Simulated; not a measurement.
# CoCl3: one candidate structure

Where does CoCl3 go from the start given, BiF3 (D0_3) type (Fm-3m, No. 225)?

Program: an electronic-structure code. Level of theory: DFT r2SCAN, scalar-relativistic, plane waves, PAW. These are calculated values, not measurements.

**1. The starting structure**

It takes space group Fm-3m (No. 225, cubic). Conventional cell: a = 7.373 Å, b = 7.373 Å, c = 7.373 Å, α = 90.00°, β = 90.00°, γ = 90.00°. Co (site symmetry m-3m) has 8 Cl at 3.19 Å as nearest neighbours. Cl (site symmetry m-3m) is surrounded by 8 Cl at 3.19 Å. Cl (site symmetry -43m) is surrounded by 4 Co at 3.19 Å and 4 Cl at 3.19 Å.

As a file:

```
Co Cl
1.0
     0.00000    3.68671    3.68671
     3.68671    0.00000    3.68671
     3.68671    3.68671    0.00000
Co Cl
1 3
Direct
  0.00000 0.00000 0.00000
  0.50000 0.50000 0.50000
  0.25000 0.25000 0.25000
  0.75000 0.75000 0.75000
```

**2. Probe: one point at the start**

Contents of input.yaml:

```yaml
crystal:
  lattice:
    - [0.0, 3.686705397, 3.686705397]
    - [3.686705397, 0.0, 3.686705397]
    - [3.686705397, 3.686705397, 0.0]
  atoms:
    - { symbol: Co, position: [0.0, 0.0, 0.0], spin: 3.0 }
    - { symbol: Cl, position: [0.5, 0.5, 0.5] }
    - { symbol: Cl, position: [0.25, 0.25, 0.25] }
    - { symbol: Cl, position: [0.75, 0.75, 0.75] }
basis:
  ecutwfc: 500
kpoints:
  mp_grid: { grid: [4, 4, 4] }
hamiltonian:
  xc: r2scan
scf:
  occupations: { method: gaussian, width: 0.1 }
  lower_state_search: "off"
output:
  forces: true
  stress: true
  eigenvalues: true
  populations: true
magnetization:
  spin_polarized: true
```

Run with:

```console
$ dft run input.yaml --threads 1 --pin off --max-ram 2560MiB --backend cpu --events-out ev --progress --plain --runs-dir out
```

Output, shortened:

```text
[...]
this state was not tested for a lower state beside it, because the mixer in use, unlike msr1, does not test its closes by its own steps (another_mixer; see scf.mixing.algorithm and scf.lower_state_search)
SCF converged after 25 iterations
Magnetization: 2.9891 μB (20.4945 up, 17.5055 down)
Absolute magnetization: 3.0189 μB (∫|ρ↑−ρ↓|, with the PAW one-centre terms)
Spin contamination: 0.2353 ħ² per cell (⟨S²⟩ above its minimum at these occupations)
Per-site moments (μB) at R_I (Å): [(2.7311542846993184, 1.3170219686543676), (0.050383854589928126, 1.3170219686543674), (0.09877426250354973, 1.3170219686543676), (0.09877426250354968, 1.3170219686543674)]
[...]
  atom   1  Co    -0.00000000     0.00000000     0.00000000
  atom   2  Cl     0.00000000    -0.00000000     0.00000000
  atom   3  Cl     0.00000000     0.00000000     0.00000000
  atom   4  Cl     0.00000000     0.00000000    -0.00000000
[...]
--- Stress (GPa, compression-positive) ---
       -7.738822       0.000000      -0.000000
        0.000000      -7.738822       0.000000
        0.000000      -0.000000      -7.738822
  P = ⅓ Tr σ = -7.7388 GPa (-77.388 kbar)
--- Band table (eV; the first three rows and the last of 16) ---
[... band rows left out ...]
[...]
--- Löwdin populations: 4 sites ---
  site symbol       q [e]    m [muB]
     0     Co     15.7671     2.7281
     1     Cl      7.2726     0.0507
     2     Cl      7.4136     0.1044
     3     Cl      7.4136     0.1044
  spilling = 0.003501 (of n_electrons = 38.000000)
```

Run time: 19 s. Hardware: 1 thread of Arm Neoverse V2, shared host; peak memory 0.63 GiB.

Site by site:

```csv
atom,moment in the atom's sphere (μB),Löwdin electrons
Co1,2.73,15.77
Cl2,0.05,7.27
Cl3,0.10,7.41
Cl4,0.10,7.41
```

From the probe: pressure -7.7 GPa, largest force 0.00 eV/Å, gap on this mesh none (metal). Stress or forces are large, so a loose relaxation on a coarse mesh comes first.

(Continued in part 2 of 3.)
